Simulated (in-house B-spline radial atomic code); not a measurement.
# Og⁶⁺: binding energies from hole states, part 2 of 2

How tightly is each shell of Og⁶⁺ bound, and how much do the other electrons relax when one leaves?

Calculated with an in-house B-spline radial atomic code; Dirac-Coulomb Hartree-Fock. How tightly is each shell of Og⁶⁺ bound, and how much do the other electrons relax when one leaves?

### Step 8. The 5f7/2 hole

The run's settings:

```ini
Z = 118
electrons = 111.0
configuration = 1s2 2s2 2p6 3s2 3p6 3d10 4s2 4p6 4d10 4f14 5s2 5p6 5d10 5f-6 5f+7 6s2 6p6 6d10 7s2
hamiltonian = dirac
method = hf
spin_polarised = False
nucleus = fermi
rms_radius = 6.1351936736526005
mass_number = 295
atomic_mass = 295.216178
speed_of_light = 137.035999084
```

Result record:

```text
{
  "status": "converged",
  "scf [iteration, energy, orbital gradient]": [
    [1, -54762.8320816, 5.17],
    [2, -54788.1197673, 0.407],
    [3, -54790.4532574, 0.162],
    [4, -54790.6753596, 0.0712],
    [5, -54790.7064653, 0.013],
    [6, -54790.7086845, 0.00286],
    [7, -54790.7088093, 0.000658],
    [8, -54790.7088148, 5.35e-05],
    [9, -54790.7088148, 1.82e-06],
    [10, -54790.7088148, 1.68e-07]
  ],
  "energy [hartree]": {"total": -54790.7088149, "kinetic": 83622.5008987, "nuclear": -156361.836125, "coulomb": 18693.5607938, "exact_exchange": -744.934381908},
  "breit [hartree]": {"gaunt": 109.8659, "retardation": -10.85813, "frequency_dependence": -3.193503},
  "qed [hartree]": {"uehling": -46.84644, "wichmann_kroll": 3.025673},
  "recoil [hartree]": 0.04427515,
  "orbitals [hartree, bohr; first row names the columns]": [
    ["name", "occ", "eps", "<r>"],
    ["1s1/2", 2.0, -8188.8131, 0.0088238],
    ["2s1/2", 2.0, -1722.3575, 0.036121],
    ["2p1/2", 2.0, -1685.281, 0.027434],
    ["2p3/2", 4.0, -1142.1255, 0.041969],
    ["3s1/2", 2.0, -474.79082, 0.096759],
    ["3p1/2", 2.0, -455.32725, 0.088797],
    ["3p3/2", 4.0, -321.93272, 0.11464],
    ["3d3/2", 4.0, -290.25915, 0.097523],
    ["3d5/2", 6.0, -269.26919, 0.1043],
    ["4s1/2", 2.0, -144.5569, 0.20794],
    ["4p1/2", 2.0, -134.60257, 0.20278],
    ["4p3/2", 4.0, -95.591409, 0.24846],
    ["4d3/2", 4.0, -79.839713, 0.23942],
    ["4d5/2", 6.0, -73.917136, 0.25113],
    ["4f5/2", 6.0, -53.374263, 0.23002],
    ["4f7/2", 8.0, -51.603433, 0.2357],
    ["5s1/2", 2.0, -43.400338, 0.40942],
    ["5p1/2", 2.0, -38.704008, 0.41361],
    ["5p3/2", 4.0, -27.110792, 0.49853],
    ["5d3/2", 4.0, -20.132194, 0.52056],
    ["5d5/2", 6.0, -18.462051, 0.54419],
    ["5f5/2", 6.0, -9.9324217, 0.60052],
    ["5f7/2", 7.0, -9.5384968, 0.6136],
    ["6s1/2", 2.0, -12.269533, 0.80542],
    ["6p1/2", 2.0, -10.337049, 0.84409],
    ["6p3/2", 4.0, -7.377367, 1.0386],
    ["6d3/2", 4.0, -4.8174362, 1.1921],
    ["6d5/2", 6.0, -4.5273084, 1.2568],
    ["7s1/2", 2.0, -3.9830991, 1.6315]
  ],
  "sum_r [bohr^k]": {"-1": 1326.673, "1": 49.61515, "2": 43.63796},
  "energy_minus_base [hartree]": 8.3302401
}
```

Wall time 1.3 s (1 thread, shared host).

### Step 9. The 6s hole

The run's settings:

```ini
Z = 118
electrons = 111.0
configuration = 1s2 2s2 2p6 3s2 3p6 3d10 4s2 4p6 4d10 4f14 5s2 5p6 5d10 5f14 6s1 6p6 6d10 7s2
hamiltonian = dirac
method = hf
spin_polarised = False
nucleus = fermi
rms_radius = 6.1351936736526005
mass_number = 295
atomic_mass = 295.216178
speed_of_light = 137.035999084
```

Result record:

```text
{
  "status": "converged",
  "scf [iteration, energy, orbital gradient]": [
    [1, -54760.6189472, 5.17],
    [2, -54785.3978522, 0.448],
    [3, -54787.5388038, 0.163],
    [4, -54787.7491323, 0.0711],
    [5, -54787.7793486, 0.0131],
    [6, -54787.7814189, 0.00266],
    [7, -54787.7815227, 0.000585],
    [8, -54787.7815288, 5.51e-05],
    [9, -54787.7815288, 2.13e-06],
    [10, -54787.7815288, 2.08e-07]
  ],
  "energy [hartree]": {"total": -54787.7815288, "kinetic": 83603.2404726, "nuclear": -156355.730755, "coulomb": 18709.7003226, "exact_exchange": -744.991568516},
  "breit [hartree]": {"gaunt": 109.8228, "retardation": -10.85305, "frequency_dependence": -3.193907},
  "qed [hartree]": {"uehling": -46.82436, "wichmann_kroll": 3.024406},
  "recoil [hartree]": 0.04427488,
  "orbitals [hartree, bohr; first row names the columns]": [
    ["name", "occ", "eps", "<r>"],
    ["1s1/2", 2.0, -8188.7297, 0.0088238],
    ["2s1/2", 2.0, -1722.1924, 0.036121],
    ["2p1/2", 2.0, -1685.1431, 0.027433],
    ["2p3/2", 4.0, -1141.9572, 0.041968],
    ["3s1/2", 2.0, -474.56594, 0.096761],
    ["3p1/2", 2.0, -455.11223, 0.088794],
    ["3p3/2", 4.0, -321.71904, 0.11464],
    ["3d3/2", 4.0, -290.03857, 0.09752],
    ["3d5/2", 6.0, -269.06367, 0.1043],
    ["4s1/2", 2.0, -144.33745, 0.20798],
    ["4p1/2", 2.0, -134.39235, 0.2028],
    ["4p3/2", 4.0, -95.391375, 0.24848],
    ["4d3/2", 4.0, -79.638923, 0.23945],
    ["4d5/2", 6.0, -73.723183, 0.25119],
    ["4f5/2", 6.0, -53.166372, 0.23009],
    ["4f7/2", 8.0, -51.417291, 0.23549],
    ["5s1/2", 2.0, -43.210088, 0.41022],
    ["5p1/2", 2.0, -38.52654, 0.41392],
    ["5p3/2", 4.0, -26.983436, 0.49877],
    ["5d3/2", 4.0, -19.988147, 0.52131],
    ["5d5/2", 6.0, -18.389805, 0.54503],
    ["5f5/2", 6.0, -9.8142623, 0.60297],
    ["5f7/2", 8.0, -9.4412635, 0.6163],
    ["6s1/2", 1.0, -12.246236, 0.81266],
    ["6p1/2", 2.0, -10.189439, 0.84805],
    ["6p3/2", 4.0, -7.2957708, 1.0453],
    ["6d3/2", 4.0, -4.7907712, 1.1982],
    ["6d5/2", 6.0, -4.5117372, 1.2619],
    ["7s1/2", 2.0, -3.9662809, 1.6329]
  ],
  "sum_r [bohr^k]": {"-1": 1326.621, "1": 49.56971, "2": 43.67112},
  "energy_minus_base [hartree]": 11.2575261
}
```

Run time: 1.4 s. Hardware: 1 thread, shared host.

Radial density 4πr²n(r) and radial functions P(r) = rR(r):

```
r (bohr)      4πr²n    6s1/2    7s1/2
 0.00125      127.0   0.2061   0.1056
 0.00194      172.7   0.2260   0.1158
 0.00303      213.9   0.2233   0.1144
 0.00472      231.2   0.1771   0.0907
 0.00736      213.3   0.0652   0.0333
  0.0115      186.6  -0.1135  -0.0582
  0.0179      207.1  -0.2842  -0.1457
  0.0279      241.6  -0.2674  -0.1367
  0.0434      207.5   0.0832   0.0434
  0.0677      232.9   0.4333   0.2217
   0.105      218.7   0.0157   0.0043
   0.164      186.5  -0.5910  -0.2998
   0.256      149.2   0.3236   0.1835
   0.399      85.64   0.6135   0.2584
   0.622      61.21  -1.0550  -0.5583
   0.969      27.31  -1.1171   0.0811
    1.51      10.64  -0.2569   0.9621
    2.35     0.9878  -0.0192   0.5026
    3.67   0.007236  -0.0009   0.0531
    5.72  9.197e-07   0.0000   0.0007
```

On the record's full grid the radial density has clear maxima near r = 0.0047, 0.028, 0.085, 0.20 bohr.

X-ray form factor of the spherical density:

```csv
sinθ/λ (1/Å),f (electrons)
0,111.000
0.1,107.913
0.2,100.022
0.3,90.228
0.4,80.875
0.6,66.275
0.8,55.820
1,47.803
1.4,36.906
1.8,30.026
2.5,21.302
4,12.811
6,8.393
```

### Step 10. Results

What follows sums up all 2 parts.

| hole | ΔSCF (eV) | −ε of the parent (eV) | −ε less ΔSCF (eV) |
| --- | --- | --- | --- |
| 5s | 1140.54 | 1151.05 | 10.50 |
| 5p1/2 | 1012.60 | 1023.01 | 10.41 |
| 5p3/2 | 701.49 | 709.51 | 8.02 |
| 5d3/2 | 511.47 | 519.04 | 7.57 |
| 5d5/2 | 468.69 | 475.74 | 7.05 |
| 5f5/2 | 236.50 | 242.69 | 6.19 |
| 5f7/2 | 226.68 | 232.63 | 5.95 |
| 6s | 306.33 | 309.53 | 3.20 |

What this shows: Every ΔSCF value lies below −ε, since the other electrons relax into the hole: by 10.5 eV for 5s and 5.95 eV for 5f7/2. Values are for the free ion, measured from the vacuum level.
